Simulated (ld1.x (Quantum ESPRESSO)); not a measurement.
**A TM potential for selenium, from input to tests**

Do these settings give a usable potential? It is generated, then checked for transferability, scattering, ghosts and hardness.

Method: ld1.x (Quantum ESPRESSO) 7.5, PBE, non-relativistic.

### Step 1. The atom and the settings

Typed settings, in words:

* element: selenium (Se, Z = 34)
* type: norm-conserving Troullier–Martins (Kleinman–Bylander form)
* frozen core: [Ar]
* valence charge: 16
* reference configuration: 3d10 4s2 4p3 (charge +1)
* partial waves: 4p (bound): rc 1.70 bohr; 3d (bound): rc 0.95 bohr; 4s (bound): rc 1.10 bohr
* local potential: the s channel
* core correction: not asked for

### Step 2. Generation

Se.in

```
 &input
   title='Se', zed=34., rel=0, dft='PBE', iswitch=3,
   config='[Ar] 3d10 4s2 4p3',
   nld=3, rlderiv=1.85, eminld=-7.0, emaxld=5.0, deld=0.02
 /
 &inputp
   pseudotype=2, tm=.true., lloc=0,
   nlcc=.false.,
   file_pseudopw='Se.UPF', file_wfcaegen='ae.wfc', file_wfcncgen='nc.wfc', file_beta='beta', file_chi='chi'
 /
3
4P  2  1   3.00   0.00  1.70  1.70  0.0
3D  3  2  10.00   0.00  0.95  0.95  0.0
4S  1  0   2.00   0.00  1.10  1.10  0.0
 &test
   configts(1)='3d10 4s2 4p3'
 /
```

Launch:

```console
ld1.x < Se.in > Se.out
```

Output in Se.out (without the banner and most projector matrices):

```text
     Program LD1 v.7.5
     --------------------------- All-electron run ----------------------------

     Se

     atomic number is 34.00
     dft =PBE   lsd =0 sic =0 latt =0  beta=0.20 tr2=1.0E-14
     Exchange-correlation= PBE
                           (   1   4   3   4   0   0   0)
     mesh =1211 r(mesh) =  99.34906 a.u. xmin = -7.00 dx = 0.01250
     1 Ry =  13.60569312 eV

     n l     nl                  e(Ry)          e(Ha)          e(eV)
     1 0     1S 1( 2.00)      -904.9049      -452.4525    -12311.8585
     2 0     2S 1( 2.00)      -115.5682       -57.7841     -1572.3854
     2 1     2P 1( 6.00)      -103.8537       -51.9269     -1413.0022
     3 0     3S 1( 2.00)       -15.9244        -7.9622      -216.6620
     3 1     3P 1( 6.00)       -11.8965        -5.9482      -161.8598
     3 2     3D 1(10.00)        -4.7722        -2.3861       -64.9291
     4 0     4S 1( 2.00)        -1.9279        -0.9640       -26.2304
     4 1     4P 1( 3.00)        -1.1335        -0.5668       -15.4227

     final scf error:  7.3E-15 reached in  32 iterations

     Etot =   -4801.517009 Ry,   -2400.758505 Ha,  -65327.966956 eV

     Ekin =    4798.644267 Ry,    2399.322134 Ha,   65288.881308 eV
     Encl =  -11458.685381 Ry,   -5729.342690 Ha, -155903.356886 eV
     Eh   =    2031.367507 Ry,    1015.683753 Ha,   27638.162920 eV
     Exc  =    -172.843403 Ry,     -86.421701 Ha,   -2351.654297 eV

     normalization and overlap integrals

     s(1S/1S) =  1.000000  <r> =   0.0450  <r2> =    0.0027  r(max) =   0.0298
     s(2S/2S) =  1.000000  <r> =   0.2000  <r2> =    0.0471  r(max) =   0.1672
     s(2P/2P) =  1.000000  <r> =   0.1728  <r2> =    0.0365  r(max) =   0.1335
     s(3S/3S) =  1.000000  <r> =   0.5850  <r2> =    0.3938  r(max) =   0.5149
     s(3P/3P) =  1.000000  <r> =   0.5942  <r2> =    0.4140  r(max) =   0.5021
     s(3D/3D) =  1.000000  <r> =   0.6272  <r2> =    0.4912  r(max) =   0.4544
     s(4S/4S) =  1.000000  <r> =   1.7742  <r2> =    3.5937  r(max) =   1.5275
     s(4P/4P) =  1.000000  <r> =   2.1272  <r2> =    5.2399  r(max) =   1.7527

     ------------------------ End of All-electron run ------------------------

     --------------------- Generating NC pseudopotential ---------------------

      Generating local pot.: lloc=0, matching radius rcloc =   1.1000

      Wfc   4P  rcut= 1.688  Using Troullier-Martins method

      Wfc   3D  rcut= 0.950  Using Troullier-Martins method

     ------------------- End of pseudopotential generation -------------------

     [... the all-electron block is printed once more ...]


     Computing logarithmic derivative in   1.85412

       Warning: n=3, l=2 expected 0 nodes, found 1
       Setting wfc to zero for this iteration
       (This warning will only be printed once per wavefunction)

     Computing logarithmic derivative in   1.85412
     Computing the partial wave expansion
       no projector for channel:   0
     R is outside the sphere for l=    1 j= 0.00
     R is outside the sphere for l=    2 j= 0.00

     ---------------------- Testing the pseudopotential ----------------------

     Se

     atomic number is 34.00   valence charge is 16.00
     dft =PBE   lsd =0 sic =0 latt =0  beta=0.20 tr2=1.0E-14
     mesh =1211 r(mesh) =  99.34906 xmin = -7.00 dx = 0.01250

     n l     nl             e AE (Ry)        e PS (Ry)    De AE-PS (Ry)
     3 2     3D   1(10.00)       -4.77220       -4.77220       -0.00000
     1 0     4S   1( 2.00)       -1.92790       -1.92790       -0.00000
     2 1     4P   1( 3.00)       -1.13355       -1.13355       -0.00000

     eps = 8.2E-16  iter = 19

     Etot =   -4801.517009 Ry,   -2400.758505 Ha,  -65327.966956 eV
     Etotps =  -257.612205 Ry,    -128.806103 Ha,   -3504.992612 eV

     Ekin =     320.113113 Ry,     160.056557 Ha,    4355.360782 eV
     Encl =    -396.678748 Ry,    -198.339374 Ha,   -5397.089307 eV
     Ehrt =     210.868447 Ry,     105.434223 Ha,    2869.011374 eV
     Ecxc =     -27.597302 Ry,     -13.798651 Ha,    -375.480419 eV
     Epseu=    -364.317716 Ry,    -182.158858 Ha,   -4956.795042 eV

     ---------------------- End of pseudopotential test ----------------------
```

Wall time 1.6 s (1 thread, shared host). (Generation and the later configuration tests together.)

Partial waves on a coarse radial grid (AE all-electron, PS pseudo):

| r (bohr) | 4s AE | 4s PS |
| --- | --- | --- |
| 0.085 | 0.1428 | 0.1041 |
| 0.170 | 0.2139 | 0.1908 |
| 0.255 | -0.0655 | 0.2467 |
| 0.340 | -0.3144 | 0.2684 |
| 0.425 | -0.4108 | 0.2639 |
| 0.510 | -0.3695 | 0.2489 |
| 0.595 | -0.2410 | 0.2390 |
| 0.680 | -0.0708 | 0.2461 |
| 0.765 | 0.1093 | 0.2794 |
| 0.850 | 0.2797 | 0.3456 |
| 0.935 | 0.4302 | 0.4441 |
| 1.020 | 0.5562 | 0.5569 |
| 1.105 | 0.6569 | 0.6569 |
| 1.190 | 0.7334 | 0.7334 |
| 1.275 | 0.7879 | 0.7879 |
| 1.360 | 0.8233 | 0.8233 |
| 1.445 | 0.8423 | 0.8423 |
| 1.530 | 0.8473 | 0.8473 |
| 1.615 | 0.8408 | 0.8408 |
| 1.700 | 0.8251 | 0.8251 |
| 1.785 | 0.8021 | 0.8021 |
| 1.870 | 0.7734 | 0.7734 |
| 1.955 | 0.7407 | 0.7407 |
| 2.040 | 0.7051 | 0.7051 |
| 2.125 | 0.6678 | 0.6678 |
| 2.210 | 0.6295 | 0.6295 |

### Step 3. Transferability test

Se.test.in

```
 &input
   title='Se', zed=34., rel=0, dft='PBE', iswitch=2,
   config='[Ar] 3d10 4s2 4p3'
 /
 &test
   file_pseudo='Se.UPF', nconf=8,
   configts(1)='3d10 4s2 4p3',
   configts(2)='3d10 4s2 4p4',
   configts(3)='3d10 4s2 4p2',
   configts(4)='3d10 4s2 4p1',
   configts(5)='3d10 4s2 4p3.5',
   configts(6)='3d10 4s2 4p0',
   configts(7)='3d10 4s1 4p4',
   configts(8)='3d9 4s2 4p5'
 /
```

Launch:

```console
ld1.x < Se.test.in > Se.test.out
```

Se.test.out, the pseudopotential blocks, each with the warnings that came before it:

```text
     Warning: n=3, l=2 expected 0 nodes, found 1
     ---------------------- Testing the pseudopotential ----------------------

     Se

     atomic number is 34.00   valence charge is 16.00
     dft =PBE   lsd =0 sic =0 latt =0  beta=0.20 tr2=1.0E-14
     mesh =1211 r(mesh) =  99.34906 xmin = -7.00 dx = 0.01250

     n l     nl             e AE (Ry)        e PS (Ry)    De AE-PS (Ry)
     3 2     3D   1(10.00)       -4.77220       -4.77220       -0.00000
     1 0     4S   1( 2.00)       -1.92790       -1.92790       -0.00000
     2 1     4P   1( 3.00)       -1.13355       -1.13355        0.00000

     eps = 1.4E-15  iter = 17

     Etot =   -4801.517008 Ry,   -2400.758504 Ha,  -65327.966934 eV
     Etotps =  -257.612206 Ry,    -128.806103 Ha,   -3504.992613 eV

     Ekin =     320.113113 Ry,     160.056557 Ha,    4355.360784 eV
     Encl =    -396.678748 Ry,    -198.339374 Ha,   -5397.089308 eV
     Ehrt =     210.868447 Ry,     105.434223 Ha,    2869.011375 eV
     Ecxc =     -27.597302 Ry,     -13.798651 Ha,    -375.480419 eV
     Epseu=    -364.317716 Ry,    -182.158858 Ha,   -4956.795046 eV

     ---------------------- End of pseudopotential test ----------------------

     ---------------------- Testing the pseudopotential ----------------------

     Se

     [...]
     n l     nl             e AE (Ry)        e PS (Ry)    De AE-PS (Ry)
     3 2     3D   1(10.00)       -4.00335       -3.92233       -0.08102  !
     1 0     4S   1( 2.00)       -1.22889       -1.20794       -0.02095  !
     2 1     4P   1( 4.00)       -0.48124       -0.46724       -0.01400  !

     eps = 6.9E-15  iter = 21

     Etot =   -4802.316274 Ry,   -2401.158137 Ha,  -65338.841499 eV
     Etotps =  -258.404876 Ry,    -129.202438 Ha,   -3515.777450 eV
     dEtot_ae =      -0.799266 Ry
     dEtot_ps =      -0.792671 Ry,   Delta E=      -0.006595 Ry

     [...]
     ---------------------- End of pseudopotential test ----------------------

     ---------------------- Testing the pseudopotential ----------------------

     Se

     [...]
     n l     nl             e AE (Ry)        e PS (Ry)    De AE-PS (Ry)
     3 2     3D   1(10.00)       -5.66643       -5.68695        0.02053  !
     1 0     4S   1( 2.00)       -2.71358       -2.72489        0.01131  !
     2 1     4P   1( 2.00)       -1.87012       -1.87643        0.00630  !

     eps = 5.0E-15  iter = 26

     Etot =   -4800.021249 Ry,   -2400.010624 Ha,  -65307.616096 eV
     Etotps =  -256.112385 Ry,    -128.056193 Ha,   -3484.586516 eV
     dEtot_ae =       1.495759 Ry
     dEtot_ps =       1.499821 Ry,   Delta E=      -0.004061 Ry

     [...]
     ---------------------- End of pseudopotential test ----------------------

     ---------------------- Testing the pseudopotential ----------------------

     Se

     [...]
     n l     nl             e AE (Ry)        e PS (Ry)    De AE-PS (Ry)
     3 2     3D   1(10.00)       -6.66441       -6.66039       -0.00402
     1 0     4S   1( 2.00)       -3.56491       -3.57437        0.00947  !
     2 1     4P   1( 1.00)       -2.67158       -2.66988       -0.00170

     eps = 4.1E-15  iter = 26

     Etot =   -4797.755177 Ry,   -2398.877589 Ha,  -65276.784622 eV
     Etotps =  -253.842516 Ry,    -126.921258 Ha,   -3453.703378 eV
     dEtot_ae =       3.761831 Ry
     dEtot_ps =       3.769689 Ry,   Delta E=      -0.007859 Ry

     [...]
     ---------------------- End of pseudopotential test ----------------------

     ---------------------- Testing the pseudopotential ----------------------

     Se

     [...]
     n l     nl             e AE (Ry)        e PS (Ry)    De AE-PS (Ry)
     3 2     3D   1(10.00)       -4.37017       -4.33993       -0.03024  !
     1 0     4S   1( 2.00)       -1.56573       -1.55639       -0.00934  !
     2 1     4P   1( 3.50)       -0.79521       -0.78880       -0.00641  !

     eps = 2.4E-15  iter = 15

     Etot =   -4801.998268 Ry,   -2400.999134 Ha,  -65334.514809 eV
     Etotps =  -258.091926 Ry,    -129.045963 Ha,   -3511.519543 eV
     dEtot_ae =      -0.481260 Ry
     dEtot_ps =      -0.479720 Ry,   Delta E=      -0.001539 Ry

     [...]
     ---------------------- End of pseudopotential test ----------------------

     ---------------------- Testing the pseudopotential ----------------------

     Se

     [...]
     n l     nl             e AE (Ry)        e PS (Ry)    De AE-PS (Ry)
     3 2     3D   1(10.00)       -7.75272       -7.68017       -0.07254  !
     1 0     4S   1( 2.00)       -4.46766       -4.45644       -0.01123  !
     2 1     4P   1( 0.00)       -3.52436       -3.49211       -0.03225  !

     eps = 3.9E-15  iter = 24

     Etot =   -4794.661017 Ry,   -2397.330509 Ha,  -65234.686428 eV
     Etotps =  -250.763015 Ry,    -125.381507 Ha,   -3411.804626 eV
     dEtot_ae =       6.855991 Ry
     dEtot_ps =       6.849191 Ry,   Delta E=       0.006800 Ry

     [...]
     ---------------------- End of pseudopotential test ----------------------

     ---------------------- Testing the pseudopotential ----------------------

     Se

     [...]
     n l     nl             e AE (Ry)        e PS (Ry)    De AE-PS (Ry)
     3 2     3D   1(10.00)       -4.88190       -4.93768        0.05578  !
     1 0     4S   1( 1.00)       -1.98553       -1.99748        0.01195  !
     2 1     4P   1( 4.00)       -1.18058       -1.18690        0.00632  !

     eps = 6.7E-15  iter = 25

     Etot =   -4800.717296 Ry,   -2400.358648 Ha,  -65317.086305 eV
     Etotps =  -256.809969 Ry,    -128.404984 Ha,   -3494.077627 eV
     dEtot_ae =       0.799711 Ry
     dEtot_ps =       0.802237 Ry,   Delta E=      -0.002525 Ry

     [...]
     ---------------------- End of pseudopotential test ----------------------

     ---------------------- Testing the pseudopotential ----------------------

     Se

     [...]
     n l     nl             e AE (Ry)        e PS (Ry)    De AE-PS (Ry)
     3 2     3D   1( 9.00)       -4.86168       -5.08676        0.22507  !
     1 0     4S   1( 2.00)       -1.38796       -1.45279        0.06483  !
     2 1     4P   1( 5.00)       -0.57537       -0.58022        0.00484

     eps = 9.6E-16  iter = 22

     Etot =   -4798.415258 Ry,   -2399.207629 Ha,  -65285.765476 eV
     Etotps =  -254.396283 Ry,    -127.198141 Ha,   -3461.237752 eV
     dEtot_ae =       3.101750 Ry
     dEtot_ps =       3.215923 Ry,   Delta E=      -0.114173 Ry

     [...]
     ---------------------- End of pseudopotential test ----------------------
```

The tests as a table, with energies relative to 3d10 4s2 4p3.

| valence configuration | charge | ΔE all-electron (eV) | error AE − PS (meV) |
| --- | --- | --- | --- |
| 3d10 4s2 4p4 | 0 | -10.875 | -90 |
| 3d10 4s2 4p2 | +2 | 20.351 | -55 |
| 3d10 4s2 4p1 | +3 | 51.182 | -107 |
| 3d10 4s2 4p3.5 | +0.5 | -6.548 | -21 |
| 3d10 4s2 4p0 | +4 | 93.281 | +93 |
| 3d10 4s1 4p4 | +1 | 10.881 | -34 |
| 3d9 4s2 4p5 | 0 | 42.201 | -1553 |

### Step 4. Logarithmic derivatives

Taken from the files of the generation run. The phase is arctan(r·u′/u) with u = r·R, unwrapped, with energies in Ry. A pole is an energy at which the radial function vanishes at the test radius. The pseudo phase is shifted by a multiple of π to meet the all-electron one at the reference energy. Levels narrower than the energy grid can be missing from the poles. The last column is the largest difference on the grid between −1 and +1 Ry.

| channel | radius (bohr) | reference (Ry) | poles AE | poles PS | window around the reference with phases within 0.05 rad (Ry) | largest difference near zero (rad) |
| --- | --- | --- | --- | --- | --- | --- |
| s | 1.85 | -1.93 | 1.22 | 0.63, 4.08 | below 0.7 | 0.056 |
| p | 1.85 | -1.13 | 2.84 | -1.82, 4.36 | -1.5 to -0.2 | 0.060 |
| d | 1.85 | -4.77 | -4.70 | -4.70 | below -1.0 | 0.416 |

Phases (rad) along the scan:

| E (Ry) | d AE | d PS | p AE | p PS |
| --- | --- | --- | --- | --- |
| -7.00 | 1.347 | 1.348 | 1.325 | 4.457 |
| -6.48 | 1.334 | 1.335 | 1.311 | 4.441 |
| -5.96 | 1.315 | 1.317 | 1.293 | 4.421 |
| -5.44 | 1.278 | 1.281 | 1.272 | 4.397 |
| -4.92 | 0.951 | 0.958 | 1.246 | 4.367 |
| -4.40 | -1.756 | -1.753 | 1.213 | 4.327 |
| -3.88 | -1.817 | -1.812 | 1.168 | 4.274 |
| -3.36 | -1.850 | -1.843 | 1.105 | 4.195 |
| -2.84 | -1.882 | -1.872 | 1.010 | 4.072 |
| -2.32 | -1.919 | -1.903 | 0.852 | 3.838 |
| -1.80 | -1.964 | -1.941 | 0.562 | 1.308 |
| -1.28 | -2.025 | -1.989 | 0.025 | 0.032 |
| -0.76 | -2.113 | -2.053 | -0.617 | -0.595 |
| -0.24 | -2.251 | -2.143 | -1.022 | -0.972 |
| 0.28 | -2.488 | -2.279 | -1.235 | -1.177 |
| 0.80 | -2.912 | -2.496 | -1.358 | -1.298 |
| 1.32 | -3.510 | -2.852 | -1.438 | -1.377 |
| 1.84 | -3.986 | -3.346 | -1.494 | -1.432 |
| 2.36 | -4.257 | -3.800 | -1.538 | -1.474 |
| 2.88 | -4.412 | -4.099 | -1.573 | -1.506 |
| 3.40 | -4.510 | -4.280 | -1.604 | -1.532 |
| 3.92 | -4.578 | -4.396 | -1.632 | -1.554 |
| 4.44 | -4.628 | -4.475 | -1.659 | -1.574 |
| 4.96 | -4.668 | -4.533 | -1.685 | -1.591 |

### Step 5. Plane-wave convergence, by spherical Bessel functions

A separate test, outside the generator: the pseudo-atom's Hamiltonian at the reference potential is diagonalised in spherical Bessel functions j_l(qr) that vanish at 20 bohr, with q² up to the cutoff.

All-electron valence levels (Ry): 4p -1.1336, 3d -4.7722, 4s -1.9279. The lowest levels of each channel (Ry) by cutoff; the last column sums, over occupied levels, occupation times the distance from the level at 400 Ry. A positive value at high cutoff is not a bound level.

```
cutoff (Ry)     p #1     p #2     d #1     s #1     f #1  Σ f·Δε (mRy)
          8  -1.1282  -0.2412  -0.2896  -1.6336  -0.0503       45425.3
         25  -1.1332  -0.2431  -0.2988  -1.7637  -0.0503       45058.0
         50  -1.1335  -0.2445  -0.3042  -1.8969  -0.0503       44737.0
        100  -1.2513  -1.1336  -1.5710  -1.9244  -0.0503       32013.7
        180  -1.6982  -1.1336  -4.5748  -1.9267  -0.0503        1971.1
        300  -1.8219  -1.1336  -4.7714  -1.9277  -0.0503           2.9
        400  -1.8472  -1.1336  -4.7717  -1.9278  -0.0503           0.0
```

The sum stays within 10 mRy from 300 Ry and within 1 mRy only somewhere over 300 Ry. The sum leaves out empty levels, which can need more. Ghost test: ghost state, bound below the all-electron valence or empty levels of the same l: p at -25.1 eV.

### Step 6. What came out

| quantity | value |
| --- | --- |
| cutoffs for 10 and 1 mRy, occupied levels | 300 Ry and over 300 Ry |
| bound ghosts | p at -25.13 eV |
| largest test error (AE − PS) | -1553 meV, for 3d9 4s2 4p5 |
| largest phase difference near zero energy, channels read | 0.416 rad |

It has a bound ghost (p), a state that the atom doesn't have, and that rules the file out. By total energies transferability is poor: the largest error is 1553 meV on 42.2 eV, for 3d9 4s2 4p5. The potential is very hard: the looser tolerance needs 300 Ry. The tighter tolerance needs over 300 Ry, and converged work needs a cutoff nearer that. The slowest occupied level is 3d: taken alone it needs 300 Ry to come within 1 mRy, against 200 Ry for 4s. Of the channels read, d scatters worst near zero energy, by up to 0.42 rad. The pseudo curves have a pole with no partner nearby in the atom's: p at -1.82 Ry. All of this concerns the isolated atom, not yet a solid.
